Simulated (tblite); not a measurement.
# C4H6Br2N2Pt (cis-PtBr2(CNMe)2): IPEA1-xTB

Aim: the solvation energy at fixed shape (ALPB, benzene) of C4H6Br2N2Pt (cis-PtBr2(CNMe)2) at IPEA1-xTB, from 2 runs. The job is set up through a Python script.

The results are computed with tblite 0.8.0.

3 further runs of the same task are left out: 1 that didn't finish, 2 set aside as unsound or not needed.

## Step 1: The system as given

C4H6Br2N2Pt: 15 atoms, total charge 0, spin state singlet. SMILES: `C[N+]#[C-]->[Pt]([Br])([Br])<-[C-]#[N+]C`. The shape comes from GFN2-xTB, which is rough for such elements, and wasn't checked as a minimum.

Bond lengths: Pt1–Br2 2.398 Å, Pt1–Br3 2.398 Å, Pt1–C4 1.923 Å, C4–N5 1.162 Å, N5–C6 1.389 Å, Pt1–C10 1.923 Å, C10–N11 1.162 Å, N11–C12 1.389 Å, C6–H7 1.092 Å, C6–H8 1.091 Å, C6–H9 1.091 Å, C12–H13 1.092 Å, C12–H14 1.092 Å, C12–H15 1.091 Å. Some angles: Br2–Pt1–Br3 92.3°, Br2–Pt1–C4 175.9°, Br2–Pt1–C10 83.6°, Br3–Pt1–C4 83.6°, Br3–Pt1–C10 175.9°, C4–Pt1–C10 100.5°, Pt1–C4–N5 168.6°, C4–N5–C6 176.1°, Pt1–C10–N11 168.6°, C10–N11–C12 175.9°.

## Step 2: A calculation of the kind “dissociation” at IPEA1-xTB

start.xyz

```xyz
15

Pt     1.008180     1.097010     0.130310
Br     3.401960     1.144850     0.258500
Br     0.854020     3.484440     0.293980
C     -0.909940     1.194680     0.033040
N     -2.035040     1.481190    -0.006310
C     -3.354050     1.914310    -0.045840
H     -3.368830     3.005740    -0.060900
H     -3.880640     1.552120     0.838810
H     -3.837350     1.526970    -0.944260
C      1.267720    -0.804550     0.012090
N      1.647730    -1.900750    -0.043830
C      2.194220    -3.176330    -0.104770
H      3.282580    -3.095520    -0.137090
H      1.835250    -3.682440    -1.002770
H      1.894210    -3.741720     0.779050
```

job.py

```python
import json
import numpy as np
from tblite.interface import Calculator
from tblite.interface import symbols_to_numbers

symbols = list(map(str, np.loadtxt("start.xyz", skiprows=2, usecols=0, dtype=str, ndmin=1)))
numbers = np.array(symbols_to_numbers(symbols))
positions = np.loadtxt("start.xyz", skiprows=2, usecols=(1, 2, 3), ndmin=2) / 0.5291772

def run(atoms, charge, uhf):
    calculator = Calculator("IPEA1-xTB", numbers[atoms], positions[atoms], charge=charge, uhf=uhf)
    calculator.set("verbosity", 0)
    return calculator.singlepoint()

res = run(list(range(len(numbers))), 0, 0)
a, b = [0, 1, 2, 3, 4, 5, 6, 7, 8, 9, 10, 11, 12, 14], [13]  # atoms on either side of the bond
channels = [[0, 1, 0, 1], [1, 0, -1, 0]]  # charge and unpaired electrons of a, then of b
print(f"whole molecule: E = {res.get('energy'):.8f} Eh")
print("fragment a:", " ".join(symbols[i] for i in a), "  fragment b:", " ".join(symbols[i] for i in b))
de = []
for qa, na, qb, nb in channels:
    ea, eb = run(a, qa, na).get("energy"), run(b, qb, nb).get("energy")
    de.append(float(ea + eb - res.get("energy")))
    print(f"a({qa:+d}, {na}) + b({qb:+d}, {nb}): E(a) = {ea:.6f}, E(b) = {eb:.6f} Eh, snapping energy {de[-1] * 627.5095:.3f} kcal/mol")
out = {k: np.asarray(res.get(k)).tolist() for k in ("energy", "gradient", "charges", "dipole", "orbital-energies", "orbital-occupations")}
out.update(symbols=symbols, positions=(positions * 0.529177210903).tolist(), snap=de)
json.dump(out, open("results.json", "w"))
```

On the command line:

```sh
$ python job.py
```

The log of the run:

```text
whole molecule: E = -32.98272822 Eh
fragment a: Pt Br Br C N C H H H C N C H H   fragment b: H
a(+0, 1) + b(+0, 1): E(a) = -32.306172, E(b) = -0.386674 Eh, snapping energy 181.904 kcal/mol
a(+1, 0) + b(-1, 0): E(a) = -31.850124, E(b) = -0.620929 Eh, snapping energy 321.081 kcal/mol
```

Run time: 0.72 s. Hardware: 1 thread of Intel Xeon at 2.50GHz (Skylake/Cascade Lake), shared host.

## Step 3: A calculation of the kind “dissociation” at IPEA1-xTB (ALPB benzene)

input.xyz

```xyz
15

Pt     1.008180     1.097010     0.130310
Br     3.401960     1.144850     0.258500
Br     0.854020     3.484440     0.293980
C     -0.909940     1.194680     0.033040
N     -2.035040     1.481190    -0.006310
C     -3.354050     1.914310    -0.045840
H     -3.368830     3.005740    -0.060900
H     -3.880640     1.552120     0.838810
H     -3.837350     1.526970    -0.944260
C      1.267720    -0.804550     0.012090
N      1.647730    -1.900750    -0.043830
C      2.194220    -3.176330    -0.104770
H      3.282580    -3.095520    -0.137090
H      1.835250    -3.682440    -1.002770
H      1.894210    -3.741720     0.779050
```

calc.py

```python
import json
import numpy as np
from tblite.interface import Calculator
from tblite.interface import symbols_to_numbers

symbols = list(map(str, np.loadtxt("input.xyz", skiprows=2, usecols=0, dtype=str, ndmin=1)))
numbers = np.array(symbols_to_numbers(symbols))
positions = np.loadtxt("input.xyz", skiprows=2, usecols=(1, 2, 3), ndmin=2) / 0.5291772

def run(atoms, charge, uhf):
    tb = Calculator("IPEA1-xTB", numbers[atoms], positions[atoms], charge=charge, uhf=uhf)
    tb.set("verbosity", 0)
    tb.add("alpb-solvation", "benzene")
    return tb.singlepoint()

sp = run(list(range(len(numbers))), 0, 0)
a, b = [0, 1, 2, 3, 4, 5, 6, 7, 8, 9], [10, 11, 12, 13, 14]  # atoms on either side of the bond
channels = [[0, 0, 0, 0], [1, 1, -1, 1], [-1, 1, 1, 1]]  # charge and unpaired electrons of a, then of b
print(f"whole molecule: E = {sp.get('energy'):.8f} Eh")
print("fragment a:", " ".join(symbols[i] for i in a), "  fragment b:", " ".join(symbols[i] for i in b))
de = []
for qa, na, qb, nb in channels:
    ea, eb = run(a, qa, na).get("energy"), run(b, qb, nb).get("energy")
    de.append(float(ea + eb - sp.get("energy")))
    print(f"a({qa:+d}, {na}) + b({qb:+d}, {nb}): E(a) = {ea:.6f}, E(b) = {eb:.6f} Eh, snapping energy {de[-1] * 627.5095:.3f} kcal/mol")
out = {k: np.asarray(sp.get(k)).tolist() for k in ("energy", "gradient", "charges", "dipole", "orbital-energies", "orbital-occupations")}
out.update(symbols=symbols, positions=(positions * 0.529177210903).tolist(), snap=de)
json.dump(out, open("results.json", "w"))
```

On the command line:

```sh
$ python calc.py
```

The log of the run:

```text
whole molecule: E = -33.00667662 Eh
fragment a: Pt Br Br C N C H H H C   fragment b: N C H H H
a(+0, 0) + b(+0, 0): E(a) = -24.834599, E(b) = -7.697300 Eh, snapping energy 297.928 kcal/mol
a(+1, 1) + b(-1, 1): E(a) = -24.387497, E(b) = -8.005498 Eh, snapping energy 385.091 kcal/mol
a(-1, 1) + b(+1, 1): E(a) = -25.108380, E(b) = -7.241676 Eh, snapping energy 412.036 kcal/mol
```

Wall time 0.56 s (1 thread of Intel Xeon at 2.50GHz (Skylake/Cascade Lake), shared host).

## Step 4: Outcome

At IPEA1-xTB:

```
                                        quantity         value
                         gas phase: total energy  -32.98273 Eh
                        gas phase: dipole moment        9.80 D
                          gas phase: HOMO energy     -10.00 eV
                          gas phase: LUMO energy      -7.26 eV
                        gas phase: HOMO–LUMO gap       2.74 eV
             gas phase: largest force on an atom    1.614 eV/Å
                     ALPB, benzene: total energy  -33.00668 Eh
                    ALPB, benzene: dipole moment       10.43 D
                      ALPB, benzene: HOMO energy     -10.11 eV
                      ALPB, benzene: LUMO energy      -7.02 eV
                    ALPB, benzene: HOMO–LUMO gap       3.10 eV
         ALPB, benzene: largest force on an atom    1.463 eV/Å
energy change from gas to solvent at fixed shape     -0.652 eV
```

The solvent model (ALPB, benzene) lowers the energy by 0.65 eV (−15.0 kcal/mol) at the same shape. The largest force (ALPB, benzene) is 1.46 eV/Å: the shape isn't a stationary point for this species at this level. The largest force (gas phase) is 1.61 eV/Å: the shape isn't a stationary point for this species at this level. Mulliken charges (gas phase) run from -0.16 on Br3 to +0.11 on C10. Mulliken charges (ALPB, benzene) run from -0.18 on Br3 to +0.10 on C10.
